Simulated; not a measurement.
# Si8HW4C12 interface cell: levels of theory

Aim: for Si8HW4C12 interface cell, compare levels of theory; the runs are relaxing the atoms and single point.

Program: an electronic-structure code. Level of theory: DFT PBE, scalar-relativistic, plane waves, PAW, and further levels as typed in the inputs. These are calculated values, not measurements.

**1. The starting structure**

The structure is trigonal, space group P3m1 (No. 156). The conventional cell has a = 3.081 Å, b = 3.081 Å, c = 43.269 Å, α = 90.00°, β = 90.00°, γ = 120.00°. H (site symmetry 3m) is surrounded by 1 C at 1.10 Å. C (site symmetry 3m) has 1 H at 1.10 Å as nearest neighbours. Si (site symmetry 3m) has 4 C at 1.89 Å as nearest neighbours. C (site symmetry 3m) has 4 Si at 1.89 Å as nearest neighbours. Only part of the 25 independent sites is listed.

As a file:

```xyz
25
Lattice="3.0810 0.0000 0.0000 -1.5405 2.6682 0.0000 0.0000 0.0000 43.2691" Properties=species:S:1:pos:R:3 pbc="T T T"
H     0.0000    0.0000    6.0000
C     0.0000    0.0000    7.1000
Si    0.0000    1.7788    7.7303
C     0.0000    1.7788    9.6212
Si    0.0000    0.0000   10.2516
C     0.0000    0.0000   12.1425
Si    1.5405    0.8894   12.7728
C     1.5405    0.8894   14.6638
Si    0.0000    0.0000   15.2941
C     0.0000    0.0000   17.1850
Si    0.0000    1.7788   17.8153
C     0.0000    1.7788   19.7063
Si    0.0000    0.0000   20.3366
C     0.0000    0.0000   22.2275
Si    1.5405    0.8894   22.8578
C     1.5405    0.8894   24.7488
Si    0.0000    0.0000   25.3791
C     0.0000    0.0000   27.3291
W     0.0000    1.7788   28.7491
C     0.0000    0.0000   30.1691
W     0.0000    1.7788   31.5891
C     0.0000    0.0000   33.0091
W     0.0000    1.7788   34.4291
C     0.0000    0.0000   35.8491
W     0.0000    1.7788   37.2691
```

**2. Relaxing the atoms: Si8HW4C12 interface cell, no spin**

input.yaml reads:

```yaml
crystal:
  lattice:
    - [3.081, 0.0, 0.0]
    - [-1.5405, 2.6682242691, 0.0]
    - [0.0, 0.0, 43.2690625]
  atoms:
    - { symbol: H, position: [0.0, 0.0, 0.1386672059] }
    - { symbol: C, position: [0.0, 0.0, 0.164089527] }
    - { symbol: Si, position: [0.3333333333, 0.6666666667, 0.1786568059] }
    - { symbol: C, position: [0.3333333333, 0.6666666667, 0.2223586425] }
    - { symbol: Si, position: [0.0, 0.0, 0.2369259214] }
    - { symbol: C, position: [0.0, 0.0, 0.280627758] }
    - { symbol: Si, position: [0.6666666667, 0.3333333333, 0.2951950369] }
    - { symbol: C, position: [0.6666666667, 0.3333333333, 0.3388968735] }
    - { symbol: Si, position: [0.0, 0.0, 0.3534641524] }
    - { symbol: C, position: [0.0, 0.0, 0.397165989] }
    - { symbol: Si, position: [0.3333333333, 0.6666666667, 0.4117332679] }
    - { symbol: C, position: [0.3333333333, 0.6666666667, 0.4554351045] }
    - { symbol: Si, position: [0.0, 0.0, 0.4700023833] }
    - { symbol: C, position: [0.0, 0.0, 0.51370422] }
    - { symbol: Si, position: [0.6666666667, 0.3333333333, 0.5282714988] }
    - { symbol: C, position: [0.6666666667, 0.3333333333, 0.5719733355] }
    - { symbol: Si, position: [0.0, 0.0, 0.5865406143] }
    - { symbol: C, position: [0.0, 0.0, 0.6316074563] }
    - { symbol: W, position: [0.3333333333, 0.6666666667, 0.6644253617] }
    - { symbol: C, position: [0.0, 0.0, 0.6972432671] }
    - { symbol: W, position: [0.3333333333, 0.6666666667, 0.7300611725] }
    - { symbol: C, position: [0.0, 0.0, 0.7628790779] }
    - { symbol: W, position: [0.3333333333, 0.6666666667, 0.7956969833] }
    - { symbol: C, position: [0.0, 0.0, 0.8285148887] }
    - { symbol: W, position: [0.3333333333, 0.6666666667, 0.8613327941] }
scf:
  occupations: { method: gaussian, width: 0.05 }
output:
  forces: true
  stress: false
  eigenvalues: true
  write_density: true
  write_potential: true
  elf: true
  volumetric_format: npy
kpoints:
  mp_grid: { grid: [18, 18, 1] }
hamiltonian:
  xc: pbe
efield:
  axis: 3
  dipole_correction: true
relax:
  f_tol: 0.03
  adjacent_minimum: "off"
  max_steps: 120
```

The run is started by

```console
dft run input.yaml --threads 4 --pin off --max-ram 14336MiB --backend cpu --events-out ev --progress --plain --runs-dir out
```

The program printed:

```text
Warning: RAYON_NUM_THREADS=4 ignored (pool sized by the plan → 4); use --threads N
Engine: dft, x86_64-unknown-linux-gnu
Pseudopotentials: kind: paw
Pseudopotential: H, paw, valence charge 1, recommended cutoff 420 eV (normal), H.paw
Pseudopotential: C, paw, valence charge 4, recommended cutoff 420 eV (normal), C.paw
Pseudopotential: Si, paw, valence charge 4, recommended cutoff 420 eV (normal), Si.paw
Pseudopotential: W, paw, valence charge 14, recommended cutoff 420 eV (normal), W.paw
Functional definition: PBE
  parameter kappa = 0.804
  parameter beta = 0.06672455060314922
  exchange = pbe_x(kappa = kappa, mu = beta*pi^2/3)
  correlation = pbe_c(beta = beta)
Crystal: 25 atoms, lattice volume = 355.706 Å³
Basis set: ecut = 420 eV, 6925 PW (Γ), exchange–correlation on 48×48×600 points (8 copies of the dense FFT grid, shifted against one another)
Bands: 94, of which v1, the nominal top of the filled ones, is band 69 counted from 1 (68 counted from 0)
Symmetry: 6 space group operations
Space group: P3m1 (ITA 156), of the structure as read, at distance tolerance 7.1e-5 Å
k-points: 37 of 324 (time reversal used)
Non-local potential: H, projectors of the file, l = 0: 2, l = 1: 1
Non-local potential: C, projectors of the file, l = 0: 2, l = 1: 2, l = 2: 1
Non-local potential: Si, projectors of the file, l = 0: 2, l = 1: 2, l = 2: 2
Non-local potential: W, projectors of the file, l = 0: 3, l = 1: 2, l = 2: 2, l = 3: 1
PAW form: soft (Blöchl's): semilocal exchange-correlation on the pseudo side does not see the compensation charge
PAW one-centre angular grid: H, 110 points (default); XC on 64 Gauss nodes
PAW one-centre angular grid: C, 110 points (default); XC on 64 Gauss nodes
PAW one-centre angular grid: Si, 110 points (default); XC on 64 Gauss nodes
PAW one-centre angular grid: W, 590 points (default); XC on 64 Gauss nodes
Initial density: superposition of atomic densities (neutral atoms: chi_scale 0, normalization atom), corrected by the library's trained network
Initial wavefunctions: pseudopotential atomic-orbital guess
Functional: x = pbe(κ = 0.804, μ = 0.2195149727645171), c = pbe(β = 0.06672455060314922)
SCF iter   1: F=—  HF=-49652.704142 eV  |F-HF|=—  |Δ(HF+E_count)|=         —  Δρ=5.76e-3  dr2=6.14e-1  ethr=1.77e-3  p=-0.084 e·Å  D=-4.27e-2 V/Å  ΔV_dip=1.85 eV  dr2_dipole=7.98e-2  V_vac-E_F(+/−)=5.22/3.37 eV  ⟨swp⟩=7.4  Hψ=17683  notcnv=0  defer=275
efield: sawtooth ramp at fractional position 0.9500 (placed from the atoms, in the widest stretch of the axis that holds none; the zero of the levels goes with the place), width 0.1000; the density the first Hamiltonian is built on has a dipole p = -0.084 e·Å; the dipole correction subtracts the counter field D = -4.27e-2 V/Å, which shifts the + side's vacuum level by +1.85 eV against the − side's; the planar-averaged density in the ramp window peaks in size at 1.5e-3 e/Å³
preconditioner: auto → LDOS  [metal: Δε(μ)=0.015 eV  Ē_g=9.698 eV  σ=0.050 eV  W_gap=0.17  n_scr=32 (ndim 8)  ℏωp=20.2 eV  f_vac=0.219  D(μ)=5.73/eV (n_scr^D=22)  β→1.0]
SCF iter   2: F=—  HF=-49653.048321 eV  |F-HF|=—  |Δ(HF+E_count)|=   3.44e-1  Δρ=8.01e-3  dr2=2.21e0  ethr=4.48e-4  p=0.004 e·Å  D=2.13e-3 V/Å  ΔV_dip=-0.09 eV  dr2_dipole=2.77e-1  V_vac-E_F(+/−)=4.90/5.02 eV  ⟨swp⟩=3.6  Hψ=6534  notcnv=0  defer=712  recentre
SCF iter   3: F=—  HF=-49652.684693 eV  |F-HF|=—  |Δ(HF+E_count)|=   3.64e-1  Δρ=3.00e-3  dr2=1.83e-1  ethr=4.48e-4  p=-0.078 e·Å  D=-3.95e-2 V/Å  ΔV_dip=1.71 eV  dr2_dipole=1.01e-2  V_vac-E_F(+/−)=5.07/3.37 eV  ⟨swp⟩=2.5  Hψ=6230  notcnv=0  defer=552
SCF iter   4: F=—  HF=-49652.671933 eV  |F-HF|=—  |Δ(HF+E_count)|=   1.28e-2  Δρ=1.43e-3  dr2=3.75e-2  ethr=1.33e-4  p=-0.098 e·Å  D=-4.98e-2 V/Å  ΔV_dip=2.15 eV  dr2_dipole=6.62e-3  V_vac-E_F(+/−)=4.99/2.85 eV  ⟨swp⟩=2.5  Hψ=4425  notcnv=0  defer=667
SCF iter   5: F=—  HF=-49652.667017 eV  |F-HF|=—  |Δ(HF+E_count)|=   4.92e-3  Δρ=9.00e-4  dr2=8.77e-3  ethr=2.74e-5  p=-0.067 e·Å  D=-3.42e-2 V/Å  ΔV_dip=1.48 eV  dr2_dipole=1.60e-3  V_vac-E_F(+/−)=4.98/3.52 eV  ⟨swp⟩=2.2  Hψ=4859  notcnv=0  defer=686
SCF iter   6: F=—  HF=-49652.666658 eV  |F-HF|=—  |Δ(HF+E_count)|=   3.59e-4  Δρ=5.78e-4  dr2=5.95e-3  ethr=6.40e-6  p=-0.078 e·Å  D=-3.97e-2 V/Å  ΔV_dip=1.72 eV  dr2_dipole=8.22e-6  V_vac-E_F(+/−)=4.97/3.28 eV  ⟨swp⟩=2.0  Hψ=4615  notcnv=0  defer=686
SCF iter   7: F=—  HF=-49652.666362 eV  |F-HF|=—  |Δ(HF+E_count)|=   2.96e-4  Δρ=2.89e-4  dr2=1.64e-3  ethr=4.34e-6  p=-0.073 e·Å  D=-3.72e-2 V/Å  ΔV_dip=1.61 eV  dr2_dipole=4.67e-4  V_vac-E_F(+/−)=4.97/3.38 eV  ⟨swp⟩=1.9  Hψ=3788  notcnv=0  defer=685
SCF iter   8: F=—  HF=-49652.666290 eV  |F-HF|=—  |Δ(HF+E_count)|=   7.16e-5  Δρ=1.76e-4  dr2=5.91e-4  ethr=1.20e-6  p=-0.075 e·Å  D=-3.80e-2 V/Å  ΔV_dip=1.65 eV  dr2_dipole=1.01e-4  V_vac-E_F(+/−)=4.97/3.35 eV  ⟨swp⟩=1.8  Hψ=3777  notcnv=0  defer=685
SCF iter   9: F=—  HF=-49652.666291 eV  |F-HF|=—  |Δ(HF+E_count)|=   1.80e-7  Δρ=7.58e-5  dr2=8.18e-5  ethr=4.31e-7  p=-0.075 e·Å  D=-3.81e-2 V/Å  ΔV_dip=1.65 eV  dr2_dipole=1.74e-6  V_vac-E_F(+/−)=4.98/3.35 eV  ⟨swp⟩=1.9  Hψ=3530  notcnv=0  defer=685
SCF iter  10: F=-49652.666288 eV  HF=-49652.666293 eV  |F-HF|=5.93e-6  |Δ(HF+E_count)|=   2.94e-6  Δρ=3.47e-5  dr2=8.39e-6  ethr=1.64e-8  p=-0.074 e·Å  D=-3.78e-2 V/Å  ΔV_dip=1.63 eV  dr2_dipole=7.69e-7  V_vac-E_F(+/−)=4.98/3.37 eV  ⟨swp⟩=24.7  Hψ=39866  notcnv=0
WARN: efield: at this solve's end the planar-averaged density reaches 1.66e-3 e/Å³ inside the ramp window [0.9269, 0.0731] (bound 1e-5 e/Å³); the window's nearer edge stands 2.84 Å from this solve's nearest atom along the axis. Its work functions, free energy, forces, stress, dipole, levels and responses can be off, and this figure does not tell by how much. The cell may have no vacuum along `efield.axis`. A short vacuum, a low `basis.ecutwfc` or `basis.ecutrho_ratio` and negative occupations (`scf.occupations.method`) can put density there. See the manual's quickstart, § The vacuum guard
SCF 1 converged in 10 iterations: F = -49652.666288 eV  dr2 = 8.39e-6
relax step   1: F+E_penalty+E_count = -49652.66628751 eV  Δ(F+E_penalty+E_count) = +0.000e0 eV  max|allowed force component| = 3.054e0 eV/Å  Δτ_max = 0.0000 Å  (10 SCF iters, dr2 threshold 2.25e-5 eV, accepted)
[... 18 lines left out ...]
relax step   2: F+E_penalty+E_count = -49653.27507651 eV  Δ(F+E_penalty+E_count) = -6.088e-1 eV  max|allowed force component| = 1.625e0 eV/Å  Δτ_max = 0.1944 Å  (10 SCF iters, dr2 threshold 1.00e-4 eV, accepted)
[... 21 lines left out ...]
relax step   3: F+E_penalty+E_count = -49653.41510028 eV  Δ(F+E_penalty+E_count) = -1.400e-1 eV  max|allowed force component| = 6.495e-1 eV/Å  Δτ_max = 0.1930 Å  (16 SCF iters, dr2 threshold 1.00e-4 eV, accepted)
[... 21 lines left out ...]
relax step   4: F+E_penalty+E_count = -49653.44592122 eV  Δ(F+E_penalty+E_count) = -3.082e-2 eV  max|allowed force component| = 1.314e-1 eV/Å  Δτ_max = 0.0737 Å  (17 SCF iters, dr2 threshold 6.74e-5 eV, accepted)
[... 19 lines left out ...]
relax step   5: F+E_penalty+E_count = -49653.44738109 eV  Δ(F+E_penalty+E_count) = -1.460e-3 eV  max|allowed force component| = 2.921e-2 eV/Å  Δτ_max = 0.0185 Å  (13 SCF iters, dr2 threshold 1.08e-6 eV, accepted)
[... 9 lines left out ...]
relax step   6: F+E_penalty+E_count = -49653.44738113 eV  Δ(F+E_penalty+E_count) = -3.447e-8 eV  max|allowed force component| = 2.917e-2 eV/Å  Δτ_max = 0.0000 Å  (4 SCF iters, accepted)
WARN: The output density's exchange-correlation potential varies sharply where the density is thin. Do not read a vacuum level from v_tot or v_xc, or from such a field of the output density. On a cell that repeats whose density bears no net charge and no dipole along the vacuum's axis use v_es (v_loc + v_h of the components); under efield.dipole_correction with no amplitude use v_es + v_field, which holds any external_charges[].barrier, or the levels of the report's work_function block, which leave it out; under a non-zero efield.amplitude the vacuum is tilted and has no level; on a cell that repeats and bears such a dipole with no correction it is tilted too, and efield.dipole_correction with no amplitude gives each side of its ramp a level where efield: is served; in a cell that repeats whose density bears a net charge (total_charge, or a fill off its count) it is curved and has none; of a slab under crystal.periodic whose density bears no net charge use v_es, which has a level on each side, short of where the two are joined; of another it falls or rises all the way out and has none; of a slab beside external_charges read slab_vacuum_level instead, which it has where they leave it neutral. The grid or the basis barely resolves most such structure, and the values can differ between equally converged runs; as a rule a tighter scf.convergence.dr2_threshold does not remove it. Where the density itself ripples (under the LDA too) a higher basis.ecutwfc lessens it. The files hold the spikes' plane waves up to the density's cutoff. Files: v_tot_of_output_density and the like, and their columns of v_z.tsv (output.write_potential); v_xc_of_output_density and the like, and their columns of v_comp_z.tsv (output.write_potential_components). Measured: with its Gaussian average of σ = 0.25 Å subtracted twice, the exchange-correlation potential is over 0.1 eV at 365 of the grid points where the equally averaged density (valence and model cores) is under 1e-3 e/Å³, and 0.384 eV at the most among them, at an averaged density of 1.7e-7 e/Å³. The input density's (outcome.potential() and, of a run that writes arrays, v_tot and v_xc) is over 0.1 eV, so measured, at 58 points of its own thin density, 0.673 eV at the most. See output.write_potential in the manual, Limitations
SCF converged after 4 iterations
Free energy (F): -49653.447381 eV
Harris-Foulkes:  -49653.447381 eV  (|F-HF|=2.36e-9)
Internal energy: -49653.442684 eV  (E = F + TS)
E sigma→0 (E₀):  -49653.445032 eV
Entropy (-TS):   -0.004697 eV (-0.188 meV/atom)
Fermi energy:    8.369307 eV
Dipole field:    D = -0.043648 V/Å  (p = -0.085802 e·Å, saw-weighted, corrected)
Work function:   Φ+ = 5.0692 eV (in doubt: plateau slope 7.7e-2 eV/Å)   Φ− = 3.1907 eV
Levels:          The Fermi level and band energies are counted from a zero that moves with the ramp; work functions are not
Vacuum region:   at the solve's end the planar-averaged density reaches 7.15e-4 e/Å³ inside the ramp window [0.9269, 0.0731] (bound 1e-5 e/Å³)
--- Per-component energies (eV) ---
  E_band       = -978.612605
  E_kinetic    = 3231.083948
  E_local      = -129556.992750  (includes V_loc(G=0)·N_el)
  E_nonlocal   = 519.610637
  E_hartree    = 63737.489142
  E_xc         = -2105.050763
  E_vxc        = -2069.462608  (∫ρ·V_xc dr)
  E_paw        = -39539.993743  (= ΣΔE_a)
  E_vpaw       = -596.354667  (= ΣTr[D̂ρ^β])
  E_aug_tail   = -0.001392  (compensation charges beyond the density's cutoff)
  E_efield     = 0.001873  (sawtooth field / dipole correction)
  E_vefield    = 18.530287  (∫n·V_field dr)
  E_ewald      = 54060.410364
  E_smearing   = -0.004697  (= −TS)
  E_closure    = -0.000000  (closes the sum)
  Σ components = -49653.447381   (vs F -49653.447381, Δ=0.00e0)
--- Forces (eV/Å), atoms counted from 1 ---
  atom   1  H      0.00000000    -0.00000000     0.00211199
  atom   2  C     -0.00000000     0.00000000     0.00243047
  atom   3  Si     0.00000000    -0.00000000     0.00028714
  atom   4  C      0.00000000    -0.00000000     0.00190279
  atom   5  Si    -0.00000000     0.00000000     0.00193366
  atom   6  C      0.00000000    -0.00000000    -0.00452730
  atom   7  Si    -0.00000000     0.00000000     0.00560420
  atom   8  C      0.00000000     0.00000000    -0.00189081
  atom   9  Si     0.00000000    -0.00000000     0.00025802
  atom  10  C     -0.00000000     0.00000000     0.00049974
  atom  11  Si     0.00000000    -0.00000000    -0.00121990
  atom  12  C      0.00000000    -0.00000000     0.00549583
  atom  13  Si    -0.00000000     0.00000000    -0.00721329
  atom  14  C      0.00000000    -0.00000000     0.00428578
  atom  15  Si    -0.00000000     0.00000000    -0.01093854
  atom  16  C     -0.00000000     0.00000000     0.01698684
  atom  17  Si     0.00000000    -0.00000000    -0.01510508
  atom  18  C      0.00000000    -0.00000000     0.02908312
  atom  19  W      0.00000000    -0.00000000    -0.02916502
  atom  20  C      0.00000000    -0.00000000     0.00870127
  atom  21  W      0.00000000    -0.00000000    -0.01075027
  atom  22  C      0.00000000    -0.00000000     0.00672230
  atom  23  W      0.00000000    -0.00000000    -0.00188012
  atom  24  C      0.00000000    -0.00000000    -0.00045034
  atom  25  W      0.00000000    -0.00000000    -0.00301779
  max |Σ_I F_I| component: 1.45e-4 eV/Å
--- Band table (eV; the first three rows and the last of 37) ---
  k-point 0: bands = ["-65.9325", "-65.7610", "-65.7331", "-65.5597", "-30.4618", "-30.1346", "-29.9420", "-29.9420", "-29.9068", "-29.7825", "-29.7825", "-29.7023", "-29.6512", "-29.6512", "-29.6049", "-29.6049", "-7.5962", "-7.3612", "-7.0668", "-6.6750", "-6.1612", "-5.6079", "-5.2019", "-4.9668", "-4.4824", "-4.2496", "-3.2721", "-2.0466", "-0.6422", "0.0114", "0.6761", "1.3162", "1.9282", "2.7646", "3.5265", "4.1419", "4.5790", "4.9417", "4.9417", "5.2411", "5.2411", "5.2730", "5.6724", "5.6724", "6.1593", "6.1593", "6.3948", "6.6400", "6.6400", "6.7975", "6.7975", "6.9412", "6.9412", "7.1272", "7.1272", "7.3155", "7.3696", "7.3696", "7.5614", "7.5614", "7.6034", "7.7036", "7.7036", "7.8810", "7.8810", "8.0100", "8.0100", "8.4488", "8.4488", "8.9765", "9.2945", "9.5398", "9.5398", "10.5538", "10.7864", "10.7864", "10.8550", "11.9469", "12.5594", "12.5861", "12.5861", "12.7066", "12.9990", "13.2019", "13.3595", "13.4061", "13.4061", "13.4562", "13.7782", "13.8600", "13.8600", "14.0028", "14.0028", "14.0185"]
[... 3 lines left out ...]
--- Relaxed structure (6 steps of the walk, 6 accepted, 0 SCFs on fresh bases) ---
  F+E_penalty+E_count = -49653.44738113 eV   max|allowed force component| = 2.917e-2 eV/Å
  atoms:
    - { symbol: H, position: [5.288743551906678e-17, 2.747431911858484e-17, 0.14022095517234948] }
    - { symbol: C, position: [5.320106243883853e-17, 2.747431911858484e-17, 0.16576396551612918] }
    - { symbol: Si, position: [0.3333333333333334, 0.6666666666666667, 0.17975292140137134] }
    - { symbol: C, position: [0.3333333333333334, 0.6666666666666667, 0.22366927724229446] }
    - { symbol: Si, position: [5.2655431275929234e-17, 2.7474319118584835e-17, 0.23839039129327597] }
    - { symbol: C, position: [5.285057765145594e-17, 2.747431911858484e-17, 0.2821673237061794] }
    - { symbol: Si, position: [0.6666666666666667, 0.33333333333333337, 0.296975187114899] }
    - { symbol: C, position: [0.6666666666666667, 0.33333333333333337, 0.34090502465043226] }
    - { symbol: Si, position: [5.431112592681612e-17, 2.747431911858484e-17, 0.3555657631850435] }
    - { symbol: C, position: [5.453364901219336e-17, 2.747431911858484e-17, 0.39935323064516626] }
    - { symbol: Si, position: [0.3333333333333334, 0.6666666666666667, 0.4141656728215968] }
    - { symbol: C, position: [0.3333333333333334, 0.6666666666666667, 0.4580917133890556] }
    - { symbol: Si, position: [5.60164902285413e-17, 2.747431911858484e-17, 0.4727602487461355] }
    - { symbol: C, position: [5.623311655652207e-17, 2.747431911858484e-17, 0.5165454471286269] }
    - { symbol: Si, position: [0.6666666666666667, 0.33333333333333337, 0.5313699227385529] }
    - { symbol: C, position: [0.6666666666666667, 0.33333333333333337, 0.5752886714586234] }
    - { symbol: Si, position: [5.772136372418498e-17, 2.7474319118584844e-17, 0.5899545455362759] }
    - { symbol: C, position: [5.3063664834221287e-17, 2.747431911858485e-17, 0.6332290217623413] }
    - { symbol: W, position: [0.3333333333333334, 0.6666666666666667, 0.6594125205964535] }
    - { symbol: C, position: [4.03757585258045e-17, 2.747431911858486e-17, 0.6939822994601917] }
    - { symbol: W, position: [0.3333333333333334, 0.6666666666666667, 0.7246320769067166] }
    - { symbol: C, position: [3.5383927481395495e-17, 2.747431911858486e-17, 0.7576971644617114] }
    - { symbol: W, position: [0.3333333333333334, 0.6666666666666667, 0.7895632015543429] }
    - { symbol: C, position: [3.396744552315418e-17, 2.7474319118584853e-17, 0.8227878876892155] }
    - { symbol: W, position: [0.3333333333333334, 0.6666666666666667, 0.8532249042230192] }
```

Run time: 3.6 min. Hardware: 4 threads of Intel Xeon 6975P-C (Granite Rapids), shared host; peak memory 1.8 GiB.

Relaxation path:

| step | E - E(step 1) (eV/cell) | largest force component (eV/Å) |
| --- | --- | --- |
| 1 | 0.0000 | 3.0536 |
| 2 | -0.6088 | 1.6253 |
| 3 | -0.7488 | 0.6495 |
| 4 | -0.7796 | 0.1314 |
| 5 | -0.7811 | 0.0292 |
| 6 | -0.7811 | 0.0292 |

Step 1 is the start.

A dipole layer in the vacuum cancels the field that periodic copies would set up if the slab's two faces differ.

Density in a lattice plane of the grid's cell (edges 3.08 and 43.27 Å, at 0.000 of the third edge), which holds H and C and Si.

Ten even steps from '0' (0.00 e/Å³) to '9' (1.78 e/Å³):
```
000000
000000
113531
222322
962126
962126
433333
111011
000100
631013
111211
972127
022222
332123
211011
000100
941014
000000
000000
000000
```
Columns run along the first of these edges and rows up along the second, over one cell in 6 and 20 even steps from the bottom left corner. Atoms in the plane (fractional): H at (0.00, 0.14), C at (0.00, 0.17), Si at (0.00, 0.24), C at (0.00, 0.28), Si at (0.00, 0.36), C at (0.00, 0.40), Si at (0.00, 0.47), C at (0.00, 0.52), Si at (0.00, 0.59), C at (0.00, 0.63), C at (0.00, 0.69), C at (0.00, 0.76), C at (0.00, 0.82).

ELF in the same plane.

Values, 12 rows by 6 columns:
```
0.14 0.10 0.05 0.04 0.05 0.10
0.62 0.76 0.39 0.15 0.39 0.76
0.35 0.74 0.50 0.16 0.50 0.74
0.31 0.24 0.18 0.36 0.19 0.24
0.21 0.49 0.80 0.69 0.80 0.49
0.89 0.80 0.37 0.08 0.37 0.80
0.64 0.73 0.65 0.29 0.65 0.73
0.21 0.42 0.59 0.59 0.59 0.42
0.53 0.40 0.31 0.21 0.31 0.40
0.02 0.69 0.78 0.37 0.78 0.69
0.00 0.00 0.00 0.00 0.00 0.00
0.00 0.00 0.00 0.00 0.00 0.00
```
Columns run along the first of these edges and rows up along the second, over one cell in 6 and 12 even steps from the bottom left corner. Atoms in the plane (fractional): H at (0.00, 0.14), C at (0.00, 0.17), Si at (0.00, 0.24), C at (0.00, 0.28), Si at (0.00, 0.36), C at (0.00, 0.40), Si at (0.00, 0.47), C at (0.00, 0.52), Si at (0.00, 0.59), C at (0.00, 0.63), C at (0.00, 0.69), C at (0.00, 0.76), C at (0.00, 0.82).

Both are smooth fields of the valence electrons: close to the nuclei they are not physical.

The highest ELF values outside the cores: 1.00 at H; 0.94 on the C–Si line, 0.9 Å from C; 0.93 on the Si–C line, 0.9 Å from Si.

(Part 1 of 3 ends here.)
